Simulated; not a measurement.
# Ta3Si: a trial structure relaxed, part 2 of 3

Aim: relax Ta3Si from this start, Cu3Au (L1_2) type (Pm-3m, No. 221), and see where it ends.

DFT r2SCAN, scalar-relativistic, plane waves, PAW. Earlier steps stand in the parts before.

### Step 4. Relaxing cell and atoms

input.yaml reads:

```yaml
crystal:
  lattice:
    - [4.0674479632, 0.0, 0.0]
    - [0.0, 4.0674479632, 0.0]
    - [0.0, 0.0, 4.0674479632]
  atoms:
    - { symbol: Ta, position: [0.0, 0.5, 0.5] }
    - { symbol: Ta, position: [0.5, 0.0, 0.5] }
    - { symbol: Ta, position: [0.5, 0.5, 0.0] }
    - { symbol: Si, position: [0.0, 0.0, 0.0] }
basis:
  ecutwfc: 500
kpoints:
  mp_grid: { grid: [12, 12, 12] }
hamiltonian:
  xc: r2scan
scf:
  occupations: { method: gaussian, width: 0.1 }
output:
  forces: true
  stress: true
  eigenvalues: true
  write_density: true
  write_potential: true
  elf: true
  volumetric_format: npy
relax:
  adjacent_minimum: "off"
  f_tol: 0.01
  max_steps: 80
  cell: { stress_tol: 0.05 }
```

Run with:

```console
dft run input.yaml --threads 1 --pin off --max-ram 3072MiB --backend cpu --events-out ev --progress --plain --runs-dir out
```

Log:

```text
Warning: RAYON_NUM_THREADS=1 ignored (pool sized by the plan → 1); use --threads N
Engine: dft, x86_64-unknown-linux-gnu
Pseudopotentials: kind: paw
Pseudopotential: Ta, paw, valence charge 13, recommended cutoff 500 eV (meta_gga), Ta.paw
Pseudopotential: Si, paw, valence charge 4, recommended cutoff 500 eV (meta_gga), Si.paw
Functional definition: r2SCAN
  parameter k0 = 0.174
  parameter k1 = 0.065
  parameter a1 = 4.9479
  exchange = r2scan_x(k0 = k0, k1 = k1, a1 = a1)
  correlation = r2scan_c
Crystal: 4 atoms, lattice volume = 67.292 Å³
Basis set: ecut = 500 eV, 1743 PW (Γ), exchange–correlation on 120×120×120 points (64 copies of the dense FFT grid, shifted against one another)
Bands: 26, of which v1, the nominal top of the filled ones, is band 22 counted from 1 (21 counted from 0)
Symmetry: 48 space group operations
Space group: Pm-3m (ITA 221), of the structure as read, at distance tolerance 4.1e-5 Å
k-points: 84 of 1728
Non-local potential: Ta, projectors of the file, l = 0: 3, l = 1: 2, l = 2: 2, l = 3: 1
Non-local potential: Si, projectors of the file, l = 0: 2, l = 1: 2, l = 2: 2
PAW form: soft (Blöchl's): semilocal exchange-correlation on the pseudo side does not see the compensation charge
PAW frozen core: Ta, regenerated for the run's functional (the file was generated under x = pbe(κ = 0.804, μ = 0.2195149727645171), c = pbe(β = 0.06672455060314922))
PAW frozen core: Si, regenerated for the run's functional (the file was generated under x = pbe(κ = 0.804, μ = 0.2195149727645171), c = pbe(β = 0.06672455060314922))
PAW one-centre angular grid: Ta, 590 points (default); XC on 160 Gauss nodes
PAW one-centre angular grid: Si, 302 points (default); XC on 160 Gauss nodes
Initial density: superposition of atomic densities (neutral atoms: chi_scale 0, normalization atom), corrected by the library's trained network
Initial wavefunctions: pseudopotential atomic-orbital guess
Functional: x = r2scan, c = r2scan; τ floored in thin density (d = 2e-4 eV/Å³)
SCF iter   1: F=—  HF=-30472.677376 eV  |F-HF|=—  |Δ(HF+E_count)|=         —  Δρ=8.41e-3  dr2=2.62e-2  dr2_τ=7.16e-2  ethr=1.77e-3  ⟨swp⟩=5.3  Hψ=9473  notcnv=0
preconditioner: auto → Kerker (q_TF=auto, 2.532 Å⁻¹)  [metal: Δε(μ)=0.019 eV  Ē_g=5.311 eV  σ=0.100 eV  W_gap=0.11  n_scr=18 (ndim 8)  ℏωp=19.7 eV  f_vac=0.000  D(μ)=4.13/eV (n_scr^D=32)]
SCF iter   2: F=—  HF=-30472.761341 eV  |F-HF|=—  |Δ(HF+E_count)|=   8.40e-2  Δρ=5.51e-3  dr2=9.20e-3  dr2_τ=7.37e-4  ethr=6.09e-5  ⟨swp⟩=3.0  Hψ=4743  notcnv=0
SCF iter   3: F=—  HF=-30472.765625 eV  |F-HF|=—  |Δ(HF+E_count)|=   4.28e-3  Δρ=5.06e-4  dr2=1.21e-4  dr2_τ=4.83e-5  ethr=2.14e-5  ⟨swp⟩=2.0  Hψ=2936  notcnv=0
SCF iter   4: F=—  HF=-30472.765664 eV  |F-HF|=—  |Δ(HF+E_count)|=   3.84e-5  Δρ=1.63e-4  dr2=1.50e-5  dr2_τ=8.34e-7  ethr=2.82e-7  ⟨swp⟩=2.5  Hψ=3489  notcnv=0
SCF iter   5: F=—  HF=-30472.765666 eV  |F-HF|=—  |Δ(HF+E_count)|=   2.81e-6  Δρ=2.02e-5  dr2=2.57e-7  dr2_τ=1.22e-7  ethr=3.49e-8  ⟨swp⟩=2.8  Hψ=3698  notcnv=0
SCF iter   6: F=-30472.765666 eV  HF=-30472.765666 eV  |F-HF|=5.26e-9  |Δ(HF+E_count)|=   6.38e-9  Δρ=4.92e-6  dr2=1.66e-8  dr2_τ=6.33e-9  ethr=2.33e-10  ⟨swp⟩=10.1  Hψ=14935  notcnv=0
SCF 1 converged in 6 iterations: F = -30472.765666 eV  dr2 = 1.66e-8
relax step   1: F+E_penalty+E_count = -30472.76566647 eV  Δ(F+E_penalty+E_count) = +0.000e0 eV  max|allowed force component| = 3.295e-29 eV/Å  Δτ_max = 0.0000 Å  P = -1.284 GPa  Ω = 67.292 Å³  (6 SCF iters, dr2 threshold 1.00e-7 eV, accepted)
Crystal: 4 atoms, lattice volume = 65.765 Å³
Initial density: handed on by an earlier stage of this run
Initial wavefunctions: those handed on with the density
iter 1 solved again at ethr=3.09e-6 eV; its pass at ethr=3.10e-3 eV (dr2=1.33e-3 eV) is discarded
SCF iter   1: F=—  HF=-30472.729788 eV  |F-HF|=—  |Δ(HF+E_count)|=         —  Δρ=1.06e-3  dr2=1.25e-3  dr2_τ=1.93e-2  ethr=3.09e-6  ⟨swp⟩=3.4  Hψ=13373  notcnv=0
preconditioner: auto → Kerker (q_TF=auto, 2.542 Å⁻¹)  [metal: Δε(μ)=0.010 eV  Ē_g=5.436 eV  σ=0.100 eV  W_gap=0.06  n_scr=18 (ndim 8)  ℏωp=20.0 eV  f_vac=0.000  D(μ)=3.98/eV (n_scr^D=32)]
SCF iter   2: F=—  HF=-30472.755727 eV  |F-HF|=—  |Δ(HF+E_count)|=   2.59e-2  Δρ=5.54e-4  dr2=1.76e-4  dr2_τ=2.54e-5  ethr=2.90e-6  ⟨swp⟩=2.1  Hψ=4010  notcnv=0
SCF iter   3: F=—  HF=-30472.755802 eV  |F-HF|=—  |Δ(HF+E_count)|=   7.48e-5  Δρ=2.08e-4  dr2=2.68e-5  dr2_τ=4.48e-6  ethr=4.09e-7  ⟨swp⟩=2.0  Hψ=2952  notcnv=0
SCF iter   4: F=—  HF=-30472.755806 eV  |F-HF|=—  |Δ(HF+E_count)|=   3.81e-6  Δρ=3.69e-5  dr2=1.14e-6  dr2_τ=2.61e-8  ethr=6.23e-8  ⟨swp⟩=2.0  Hψ=3016  notcnv=0
SCF iter   5: F=-30472.755806 eV  HF=-30472.755806 eV  |F-HF|=5.61e-9  |Δ(HF+E_count)|=   1.97e-7  Δρ=6.68e-6  dr2=3.12e-8  dr2_τ=2.76e-9  ethr=9.30e-10  ⟨swp⟩=11.2  Hψ=16757  notcnv=0
SCF 2 converged in 5 iterations: F = -30472.755806 eV  dr2 = 3.12e-8
relax step   2: F+E_penalty+E_count = -30472.75580581 eV  Δ(F+E_penalty+E_count) = +9.861e-3 eV  max|allowed force component| = 3.533e-30 eV/Å  Δτ_max = 0.0000 Å  P = +3.547 GPa  Ω = 65.765 Å³  energy of the carried Pulay correction = +4.799e-4 eV  (5 SCF iters, dr2 threshold 4.00e-7 eV, rejected (line search))
Crystal: 4 atoms, lattice volume = 66.880 Å³
iter 1 solved again at ethr=1.92e-6 eV; its pass at ethr=3.10e-3 eV (dr2=8.27e-4 eV) is discarded
SCF iter   1: F=—  HF=-30472.752988 eV  |F-HF|=—  |Δ(HF+E_count)|=         —  Δρ=7.93e-4  dr2=7.58e-4  dr2_τ=1.06e-2  ethr=1.92e-6  ⟨swp⟩=2.6  Hψ=13568  notcnv=0
preconditioner: auto → Kerker (q_TF=auto, 2.535 Å⁻¹)  [metal: Δε(μ)=0.012 eV  Ē_g=5.379 eV  σ=0.100 eV  W_gap=0.07  n_scr=18 (ndim 8)  ℏωp=19.8 eV  f_vac=0.000  D(μ)=4.13/eV (n_scr^D=32)]
SCF iter   2: F=—  HF=-30472.767460 eV  |F-HF|=—  |Δ(HF+E_count)|=   1.45e-2  Δρ=4.06e-4  dr2=9.52e-5  dr2_τ=1.26e-5  ethr=1.76e-6  ⟨swp⟩=2.0  Hψ=3998  notcnv=0
SCF iter   3: F=—  HF=-30472.767493 eV  |F-HF|=—  |Δ(HF+E_count)|=   3.36e-5  Δρ=1.59e-4  dr2=1.56e-5  dr2_τ=2.39e-6  ethr=2.21e-7  ⟨swp⟩=2.0  Hψ=2954  notcnv=0
SCF iter   4: F=—  HF=-30472.767497 eV  |F-HF|=—  |Δ(HF+E_count)|=   3.64e-6  Δρ=2.80e-5  dr2=6.74e-7  dr2_τ=1.38e-8  ethr=3.63e-8  ⟨swp⟩=2.0  Hψ=3048  notcnv=0
SCF iter   5: F=—  HF=-30472.767499 eV  |F-HF|=—  |Δ(HF+E_count)|=   1.97e-6  Δρ=5.06e-6  dr2=1.92e-8  dr2_τ=1.79e-9  ethr=1.57e-9  ⟨swp⟩=2.2  Hψ=3228  notcnv=0
SCF iter   6: F=—  HF=-30472.767499 eV  |F-HF|=—  |Δ(HF+E_count)|=   3.01e-9  Δρ=1.47e-6  dr2=1.94e-9  dr2_τ=6.62e-11  ethr=4.47e-11  ⟨swp⟩=2.2  Hψ=3229  notcnv=0
SCF iter   7: F=—  HF=-30472.767499 eV  |F-HF|=—  |Δ(HF+E_count)|=  8.00e-11  Δρ=3.72e-7  dr2=7.91e-11  dr2_τ=6.89e-12  ethr=4.51e-12  ⟨swp⟩=2.2  Hψ=3104  notcnv=0
SCF iter   8: F=-30472.767499 eV  HF=-30472.767499 eV  |F-HF|=1.09e-11  |Δ(HF+E_count)|=  2.91e-11  Δρ=1.11e-7  dr2=1.14e-11  dr2_τ=1.13e-12  ethr=1.00e-12  ⟨swp⟩=6.1  Hψ=9854  notcnv=0
the search or the solves at the SCF's close seem to have found levels that the self-consistency loop had missed (the run counts 1). By its estimate they hold under 1e-12 electrons; where the run keeps them, the occupations were computed again with them
SCF 3 converged in 8 iterations: F = -30472.767499 eV  dr2 = 1.14e-11
relax step   3: F+E_penalty+E_count = -30472.76749890 eV  Δ(F+E_penalty+E_count) = -1.832e-3 eV  max|allowed force component| = 2.991e-30 eV/Å  Δτ_max = 0.0000 Å  P = -0.033 GPa  Ω = 66.880 Å³  energy of the carried Pulay correction = +1.286e-4 eV  (8 SCF iters, accepted)
Initial wavefunctions: pseudopotential atomic-orbital guess (no wavefunctions were taken with the density)
iter 1 solved again at ethr=1.94e-8 eV; its pass at ethr=3.10e-3 eV (dr2=8.35e-6 eV) is discarded
SCF iter   1: F=—  HF=-30472.767381 eV  |F-HF|=—  |Δ(HF+E_count)|=         —  Δρ=1.26e-5  dr2=1.16e-8  dr2_τ=1.27e-7  ethr=1.94e-8  ⟨swp⟩=4.0  Hψ=16895  notcnv=0
preconditioner: auto → Kerker (q_TF=auto, 2.535 Å⁻¹)  [metal: Δε(μ)=0.015 eV  Ē_g=5.375 eV  σ=0.100 eV  W_gap=0.09  n_scr=18 (ndim 8)  ℏωp=19.8 eV  f_vac=0.000  D(μ)=4.12/eV (n_scr^D=32)]
SCF iter   2: F=—  HF=-30472.767382 eV  |F-HF|=—  |Δ(HF+E_count)|=   2.96e-7  Δρ=6.67e-6  dr2=3.26e-9  dr2_τ=4.39e-9  ethr=2.69e-11  ⟨swp⟩=2.8  Hψ=4223  notcnv=0
SCF iter   3: F=-30472.767382 eV  HF=-30472.767382 eV  |F-HF|=1.82e-11  |Δ(HF+E_count)|=   4.13e-9  Δρ=2.26e-7  dr2=5.27e-12  dr2_τ=8.14e-12  ethr=1.00e-12  ⟨swp⟩=5.7  Hψ=12678  notcnv=0
SCF 4 converged in 3 iterations: F = -30472.767382 eV  dr2 = 5.27e-12
relax step   4: F+E_penalty+E_count = -30472.76738155 eV  Δ(F+E_penalty+E_count) = +1.174e-4 eV  max|allowed force component| = 4.076e-30 eV/Å  Δτ_max = 0.0000 Å  P = -0.033 GPa  Ω = 66.880 Å³  stress off target by 3.34e-2 GPa  SCF on the basis re-selected at this cell (its energy is not comparable with the rows above)  (3 SCF iters)
basis re-selected at this cell: Δ(F+E_penalty+E_count) = +1.174e-4 eV, ΔP = -0.001 GPa vs the last step (what re-selecting the basis moved, of the pressure what is left beyond the Pulay correction that the steps carried, after the strain that the cell walked since its last selection, with what the two solves' SCF thresholds leave and, on support functions, any second-order correction that the steps lacked; it is no measure of the basis error at this ecutwfc). This SCF's stress stands 3.34e-2 GPa from its target on what of the cell is left free (relax.cell.stress_tol is 5.00e-2 GPa) and its largest allowed force component is 4.08e-30 eV/Å (relax.f_tol is 1.00e-2 eV/Å): within both
SCF converged after 3 iterations
Free energy (F): -30472.767382 eV
Harris-Foulkes:  -30472.767382 eV  (|F-HF|=1.82e-11)
Internal energy: -30472.746806 eV  (E = F + TS)
E sigma→0 (E₀):  -30472.757094 eV
Entropy (-TS):   -0.020575 eV (-5.144 meV/atom)
Fermi energy:    17.560733 eV
--- Per-component energies (eV) ---
  E_band       = -355.307832
  E_kinetic    = 1146.397503
  E_local      = -1932.997455  (includes V_loc(G=0)·N_el)
  E_nonlocal   = 69.092645
  E_hartree    = 705.267112
  E_xc         = -666.819924
  E_vxc        = -719.144962  (∫ρ·V_xc dr)
  E_paw        = -25789.194401  (= ΣΔE_a)
  E_vpaw       = -364.945677  (= ΣTr[D̂ρ^β])
  E_aug_tail   = 0.000210  (compensation charges beyond the density's cutoff)
  E_vtau       = 35.755683  (kinetic-family band-sum trace: ∫τ·v_τ [+ j·A + Jᵃ·Aᵃ] dr)
  E_ewald      = -4002.147223
  E_core_change = -2.345274  (= ΣΔE_core)
  E_smearing   = -0.020575  (= −TS)
  E_closure    = -0.000000  (closes the sum)
  Σ components = -30472.767382   (vs F -30472.767382, Δ=0.00e0)
--- Forces (eV/Å), atoms counted from 1 ---
  atom   1  Ta    -0.00000000     0.00000000     0.00000000
  atom   2  Ta     0.00000000     0.00000000     0.00000000
  atom   3  Ta    -0.00000000    -0.00000000    -0.00000000
  atom   4  Si     0.00000000     0.00000000     0.00000000
  max |Σ_I F_I| component: 6.84e-30 eV/Å
--- Stress (GPa, compression-positive) ---
       -0.033367       0.000000      -0.000000
        0.000000      -0.033367      -0.000000
       -0.000000      -0.000000      -0.033367
  P = ⅓ Tr σ = -0.0334 GPa (-0.334 kbar)
--- Band table (eV; the first three rows and the last of 84) ---
  k-point 0: bands = ["-51.6971", "-51.5361", "-51.5361", "-18.0617", "-18.0617", "-18.0617", "-17.4661", "-17.4661", "-17.4661", "-17.0045", "-17.0045", "-17.0045", "6.4441", "11.7665", "13.7927", "13.7927", "14.4807", "14.4807", "14.4807", "16.7714", "16.7714", "16.7714", "19.7731", "19.7731", "19.7731", "22.0427"]
  k-point 1: bands = ["-51.6946", "-51.5385", "-51.5360", "-18.0518", "-18.0518", "-18.0473", "-17.4696", "-17.4696", "-17.4679", "-17.0247", "-17.0121", "-17.0121", "6.5279", "11.8364", "13.6543", "13.8941", "14.4790", "14.4790", "14.5211", "16.7403", "16.7403", "16.7592", "19.6622", "19.9478", "19.9478", "22.2269"]
  k-point 2: bands = ["-51.6876", "-51.5456", "-51.5360", "-18.0231", "-18.0231", "-18.0051", "-17.4807", "-17.4807", "-17.4728", "-17.0831", "-17.0331", "-17.0331", "6.7734", "12.0023", "13.2865", "14.1910", "14.4612", "14.4612", "14.6383", "16.7167", "16.7167", "16.8122", "19.3610", "20.3718", "20.3718", "22.0519"]
  k-point 83: bands = ["-51.5889", "-51.5889", "-51.5889", "-18.3347", "-18.0348", "-18.0348", "-18.0348", "-17.1205", "-17.1205", "-17.1205", "-16.9753", "-16.9753", "8.4809", "13.2157", "13.2157", "13.2157", "14.8234", "14.8234", "14.8234", "17.7543", "17.7543", "17.7543", "18.7823", "19.5111", "19.5111", "19.5111"]
--- Relaxed structure (3 steps of the walk, 2 accepted, 1 SCFs on fresh bases) ---
  F+E_penalty+E_count = -30472.76738155 eV   max|allowed force component| = 4.076e-30 eV/Å   (the final SCF, on the basis selected at the relaxed cell)
  cell:  # Å, volume = 66.8797 Å³
    - [4.059115292566088, 3.209883240645393e-35, -3.209883240645393e-35]
    - [3.209883240645393e-35, 4.059115292566088, 2.407412430484045e-35]
    - [0.0, 8.024708101613482e-36, 4.059115292566088]
  atoms:
    - { symbol: Ta, position: [1.9737699192853342e-47, 0.5, 0.5] }
    - { symbol: Ta, position: [0.5, 4.934090702624574e-48, 0.5] }
    - { symbol: Ta, position: [0.5, 0.5, -3.476431648858043e-48] }
    - { symbol: Si, position: [-4.485877611541605e-47, 4.4858776115416025e-49, 3.252261268367665e-48] }
```

Wall time 67 s (1 thread of Intel Xeon Platinum 8259CL at 2.50GHz (Skylake/Cascade Lake), shared host); peak memory 0.63 GiB.

Step by step:

```
step  E - E(step 1) (eV/cell)  largest force component (eV/Å)  pressure (GPa)  volume (Å³)
   1                   0.0000                          0.0000           -1.28        67.29
   2                   0.0099                          0.0000            3.55        65.77
   3                  -0.0018                          0.0000           -0.03        66.88
   4                  -0.0017                          0.0000           -0.03        66.88
```

Step 1 is the start. Step 4 repeats the geometry before it on a plane-wave basis chosen anew for that cell, so its energy need not be comparable with the rows above. Step 2 was tried and not accepted.

|  | before | after | change |
| --- | --- | --- | --- |
| a (Å) | 4.067 | 4.059 | -0.2 % |
| b (Å) | 4.067 | 4.059 | -0.2 % |
| c (Å) | 4.067 | 4.059 | -0.2 % |
| volume (Å³/atom) | 16.82 | 16.72 | -0.6 % |
| shortest distance (Å) | 2.876 | 2.870 | -0.2 % |
| space group (0.01 Å) | Pm-3m | Pm-3m | same |

Forces and stress were held to the start's 48 operations: a distortion of lower symmetry was not tested.

Density in a lattice plane of the grid's cell (edges 4.06 and 4.06 Å, at 0.000 of the third edge), which holds Ta and Si.

Ten even steps from ' ' (0.04 e/Å³) to '@' (4.33 e/Å³):
```
                                                
                                                
                                                
                                                
                      ......                    
                  ..::------::..                
                ..--++**##**++--..              
              ..--**%%@@@@@@%%**--..            
            ..::++%%@@@@@@@@@@%%++::..          
            ..::**@@@@%%##%%@@@@**::..          
            ..::++%%@@@@@@@@@@%%++::..          
              ..--**%%@@@@@@%%**--..            
                ..--++**##**++--..              
                  ..::------::..                
                      ......                    
                                                
                                                
                                                
                                                
                                                
```
Columns run along the first of these edges and rows up along the second, over one cell in 24 and 20 even steps from the bottom left corner. Atoms in the plane (fractional): Ta at (0.50, 0.50), Si at (1.00, 0.00).

ELF in the same plane.

Ten even steps from ' ' (0.05) to '@' (0.71):
```
==--::==##@@@@%%##**++++++++++**##%%@@@@##==::--
::::==**%%@@@@%%##++==========++##%%@@@@%%**==::
++++##%%@@@@%%##++==--::::::--==++##%%@@@@%%##++
%%%%@@@@@@%%**==::..............::==**%%@@@@@@%%
@@@@@@@@%%**==::  ....::::::....  ::==**%%@@@@@@
%%%%%%##**--..  ..::++**##**++::..  ..--**##%%%%
####**++==::....--**%%@@@@@@%%**--....::==++**##
****++==::....--##@@@@%%##%%@@@@##--....::==++**
++++==--::..::++@@@@##--::--##@@@@++::..::--==++
++++==--::..::**@@@@++..  ..++@@@@**::..::--==++
++++==--::..::++@@@@##--::--##@@@@++::..::--==++
****++==::....--##@@@@%%##%%@@@@##--....::==++**
####**++==::....--**%%@@@@@@%%**--....::==++**##
%%%%%%##**--..  ..::++**##**++::..  ..--**##%%%%
@@@@@@@@%%**==::  ....::::::....  ::==**%%@@@@@@
%%%%@@@@@@%%**==::..............::==**%%@@@@@@%%
++++##%%@@@@%%##++==--::::::--==++##%%@@@@%%##++
::::==**%%@@@@%%##++==========++##%%@@@@%%**==::
==--::==##@@@@%%##**++++++++++**##%%@@@@##==::--
##==::--**%%@@@@##**++++++++++**##@@@@%%**--::==
```
Columns run along the first of these edges and rows up along the second, over one cell in 24 and 20 even steps from the bottom left corner. Atoms in the plane (fractional): Ta at (0.50, 0.50), Si at (1.00, 0.00).

Both are smooth fields of the valence electrons: close to the nuclei they are not physical.

Outside the cores ELF peaks at 0.73 in the shell around Si, 1.0 Å from Si; 0.54 between the atoms, 1.9 Å from Ta.

### Step 5. Changed: scf.algorithm direct_min, preconditioner none

input.yaml, as its differences from that of step 4:

```diff
@@ -18,10 +18,8 @@
   occupations: { method: gaussian, width: 0.1 }
+  algorithm: direct_min
+  mixing: { preconditioner: none }
 output:
   forces: true
+  eigenvalues: true
   stress: true
-  eigenvalues: true
-  write_density: true
-  write_potential: true
-  elf: true
-  volumetric_format: npy
 relax:
```

Run with:

```console
dft run input.yaml --threads 1 --pin off --max-ram 3072MiB --backend cpu --events-out ev --progress --plain --runs-dir out
```

Log, shortened:

```text
Warning: RAYON_NUM_THREADS=1 ignored (pool sized by the plan → 1); use --threads N
[...]
[... 4 set-up lines as earlier in the session ...]
[...]
Crystal: 4 atoms, lattice volume = 67.292 Å³
[...]
  cell:  # Å, volume = 66.8796 Å³
    - [4.059114299264505, 6.419766481290786e-35, -4.81482486096809e-35]
    - [1.2839532962581572e-34, 4.059114299264505, -8.024708101613482e-36]
    - [0.0, -8.024708101613482e-36, 4.059114299264505]
  atoms:
    - { symbol: Ta, position: [-1.4700205905507076e-48, 0.5, 0.5] }
    - { symbol: Ta, position: [0.5, -1.2724030497982659e-48, 0.5] }
    - { symbol: Ta, position: [0.5, 0.5, -9.96941236864389e-49] }
    - { symbol: Si, position: [-2.369104113595411e-48, -3.9864732680691986e-50, 3.50459188401688e-49] }
```

Run time: 3.5 min. Hardware: 1 thread of Intel Xeon Platinum 8259CL at 2.50GHz (Skylake/Cascade Lake), shared host; peak memory 0.8 GiB.

```csv
run,ending,energy change,pressure (GPa),gap (eV),force (eV/Å),cycles,time
step 4,converged,0,0.0,0.00,0.00,-,67 s
variant,converged,0.0 meV/atom,0.0,0.00,0.00,-,3.5 min
```

The changed solver and mixing doesn't alter the result here (within 0.5 meV/atom).

### Step 6. Stability test: the unmoved cell on a coarse mesh

input.yaml reads:

```yaml
crystal:
  lattice:
    - [4.0591152926, 0.0, 0.0]
    - [0.0, 4.0591152926, 0.0]
    - [0.0, 0.0, 8.1182305851]
  atoms:
    - { symbol: Ta, position: [0.0, 0.5, 0.25] }
    - { symbol: Ta, position: [0.0, 0.5, 0.75] }
    - { symbol: Ta, position: [0.5, 0.0, 0.25] }
    - { symbol: Ta, position: [0.5, 0.0, 0.75] }
    - { symbol: Ta, position: [0.5, 0.5, 0.5] }
    - { symbol: Ta, position: [0.5, 0.5, 1.0] }
    - { symbol: Si, position: [0.0, 0.0, 0.0] }
    - { symbol: Si, position: [1.0, 0.0, 0.5] }
basis:
  ecutwfc: 500
kpoints:
  mp_grid: { grid: [6, 6, 4] }
hamiltonian:
  xc: r2scan
scf:
  occupations: { method: gaussian, width: 0.1 }
output:
  forces: true
  stress: true
  eigenvalues: true
```

Run with:

```console
dft run input.yaml --threads 1 --pin off --max-ram 3072MiB --backend cpu --events-out ev --progress --plain --runs-dir out
```

Log, shortened:

```text
[...]
SCF converged after 7 iterations
Free energy (F): -60945.515435 eV
[...]
E sigma→0 (E₀):  -60945.492619 eV
Entropy (-TS):   -0.045631 eV (-5.704 meV/atom)
Fermi energy:    17.554704 eV
[...]
--- Forces (eV/Å), atoms counted from 1 ---
  atom   1  Ta     0.00000000     0.00000000     0.00000000
  atom   2  Ta     0.00000000     0.00000000     0.00000000
  atom   3  Ta     0.00000000     0.00000000     0.00000000
[...]
  atom   5  Ta     0.00000000     0.00000000     0.00000000
  atom   6  Ta    -0.00000000     0.00000000    -0.00000000
  atom   7  Si    -0.00000000    -0.00000000     0.00000000
  atom   8  Si    -0.00000000    -0.00000000     0.00000000
[...]
--- Stress (GPa, compression-positive) ---
        0.163612      -0.000000       0.000000
        0.000000       0.163612       0.000000
        0.000000       0.000000      -0.199162
  P = ⅓ Tr σ = 0.0427 GPa (0.427 kbar)
--- Band table (eV; the first three rows and the last of 30) ---
[...]
```

Wall time 25 s (1 thread of Intel Xeon Platinum 8259CL at 2.50GHz (Skylake/Cascade Lake), shared host); peak memory 0.74 GiB.

The cell is 2 times the relaxed one, so that distortions of longer period can show.

(Continued in part 3 of 3.)
